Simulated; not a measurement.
NaTb2Sc2FeO9, 15 atoms in the cell. Symmetry: P4/mmm, No. 123, tetragonal system. Conventional cell: a = 3.860 Å, b = 3.860 Å, c = 12.406 Å, α = 90.00°, β = 90.00°, γ = 90.00°. Na (site symmetry 4/mmm) is surrounded by 4 O at 2.73 Å. Around Tb (site symmetry 4mm) lie 4 O at 2.36 Å. Sc (site symmetry 4mm) has 5 O at 2.02 to 2.03 Å as nearest neighbours. Around Fe (site symmetry 4/mmm) lie 6 O at 1.77 to 1.93 Å. Around O (site symmetry mmm) lie 2 Fe at 1.93 Å. Around O (site symmetry 4mm) lie 1 Fe at 1.77 Å. O (site symmetry 2mm) is surrounded by 2 Sc at 2.03 Å. Around O (site symmetry 4/mmm) lie 2 Sc at 2.02 Å. The cell was built by a generator and needn't be a form met in nature.

```yaml
Program: an electronic-structure code
Task: relaxation of cell and atoms
Functional: PBE
Dispersion: D4
Potentials_or_basis: built-in PAW
Cutoff: "420 eV (not typed: the program's choice for these potentials)"
k_mesh: 5 × 5 × 2
Occupations: fermi-dirac, width 0.05 eV
Spin: collinear spin, ferromagnetic start
Starting_moments: "[0.0, 6.0, 6.0, 0.0, 0.0, 3.0, 0.0, 0.0, 0.0, 0.0, 0.0, 0.0, 0.0, 0.0, 0.0] μB"
```

Potentials or basis: built-in PAW.

Run with:

```console
$ dft run input.yaml --threads 8 --pin off --max-ram 20480MiB --backend cpu --events-out ev --progress --plain --runs-dir out
```

Hardware: 8 threads of Intel(R) Xeon(R) Platinum 8488C (Sapphire Rapids), on a shared host.

Q: How long does it take, and how much memory?

A: Run time: 83 s on 8 threads of Intel(R) Xeon(R) Platinum 8488C (Sapphire Rapids) (shared host), peak memory 1.5 GiB. Counts: scf iterations 216, plane waves 3537, k points 12, bands 93, ion steps 10.
